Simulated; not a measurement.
A first try at a search for lower mean-field states of CH₃NSn, SMILES N#[C][SnH3], using the DFT code, driven from Python.

Notebook, run cell by cell (the value of a cell's last expression is shown):

In [1]:
```python
import dft as az
import numpy as np
```

In [2]:
```python
molecule = (
    az.Crystal.molecule()
    .atom("N", (2.1418, -0.9527, 1.3506))
    .atom("C", (1.1726, -0.5171, 0.7521))
    .atom("Sn", (-0.5154, 0.1992, -0.3208))
    .atom("H", (-0.1415, 1.8803, -0.7561))
    .atom("H", (-0.7048, -0.7712, -1.7703))
    .atom("H", (-1.9106, 0.0975, 0.6982))
)
symbols = [site.symbol for site in molecule.cartesian_sites]

start = np.array([site.position_ang for site in molecule.cartesian_sites])
for factor in [1.0, 1.3]:
    xyz = (start - start.mean(axis=0)) * factor
    scaled = az.Crystal.molecule()
    for symbol, place in zip(symbols, xyz):
        scaled = scaled.atom(symbol, place.tolist())
    base = scaled.calculation()
    base = base.basis(gaussian="def2-SVP")
    base = base.functional("pbe0")
    base = base.kpoints(2, 2, 2)
    base = base.spin("collinear")
    for search in ("off", "standard"):
        try:
            rep = base.scf(lower_state_search=search).run().report
        except az.DftError as error:
            print(f"x{factor} search {search}: {type(error).__name__}")
            continue
        state = rep["mean_field"]["state"]
        print(f"all distances x{factor}, search {search:8s} E = {rep['free_energy_ev']:.5f} eV  <S^2> = {abs(state['spin_squared']):.3f}  other states met: {len(rep['mean_field']['others'])}")
```
```text
x1.0 search off: RefusalError
x1.0 search standard: RefusalError
x1.3 search off: RefusalError
x1.3 search standard: RefusalError
```

Why does it end like this?

The fault: a molecule in a Gaussian basis takes no k-points. The correction:

```diff
--- before
+++ after
@@
     base = base.functional("pbe0")
-    base = base.kpoints(2, 2, 2)
     base = base.spin("collinear")
```

Notebook, run cell by cell (the value of a cell's last expression is shown):

(earlier cells as before)

**Cell 2**
```python
molecule = (
    az.Crystal.molecule()
    .atom("N", (2.1418, -0.9527, 1.3506))
    .atom("C", (1.1726, -0.5171, 0.7521))
    .atom("Sn", (-0.5154, 0.1992, -0.3208))
    .atom("H", (-0.1415, 1.8803, -0.7561))
    .atom("H", (-0.7048, -0.7712, -1.7703))
    .atom("H", (-1.9106, 0.0975, 0.6982))
)
symbols = [site.symbol for site in molecule.cartesian_sites]

start = np.array([site.position_ang for site in molecule.cartesian_sites])
for factor in [1.0, 1.3]:
    xyz = (start - start.mean(axis=0)) * factor
    scaled = az.Crystal.molecule()
    for symbol, place in zip(symbols, xyz):
        scaled = scaled.atom(symbol, place.tolist())
    base = scaled.calculation()
    base = base.basis(gaussian="def2-SVP")
    base = base.functional("pbe0")
    base = base.spin("collinear")
    for search in ("off", "standard"):
        try:
            rep = base.scf(lower_state_search=search).run().report
        except az.DftError as error:
            print(f"x{factor} search {search}: {type(error).__name__}")
            continue
        state = rep["mean_field"]["state"]
        print(f"all distances x{factor}, search {search:8s} E = {rep['free_energy_ev']:.5f} eV  <S^2> = {abs(state['spin_squared']):.3f}  other states met: {len(rep['mean_field']['others'])}")
```
Output:
```text
all distances x1.0, search off      E = -8400.54976 eV  <S^2> = 0.000  other states met: 0
all distances x1.0, search standard E = -8400.54976 eV  <S^2> = 0.000  other states met: 0
all distances x1.3, search off      E = -8391.09508 eV  <S^2> = 0.000  other states met: 0
all distances x1.3, search standard E = -8391.29380 eV  <S^2> = 0.724  other states met: 9
```

Caveats:
- Total energies depend on the basis set; only differences at equal settings carry meaning.
- The count of other states can hold repeated and symmetry-equivalent ends of the search; scaling all distances is a test, and for more than two atoms no physical path.
- The geometry comes from a force field and isn't relaxed at this level.
- def2 sets replace the cores of elements past krypton by effective core potentials.
- The expectation value of S² is noticeably off S(S+1) in at least one run, so that state is spin-contaminated.
- Hardware and time: 20 s on 1 thread of Arm Neoverse V1, with other jobs on the host, peak memory 0.26 GiB.
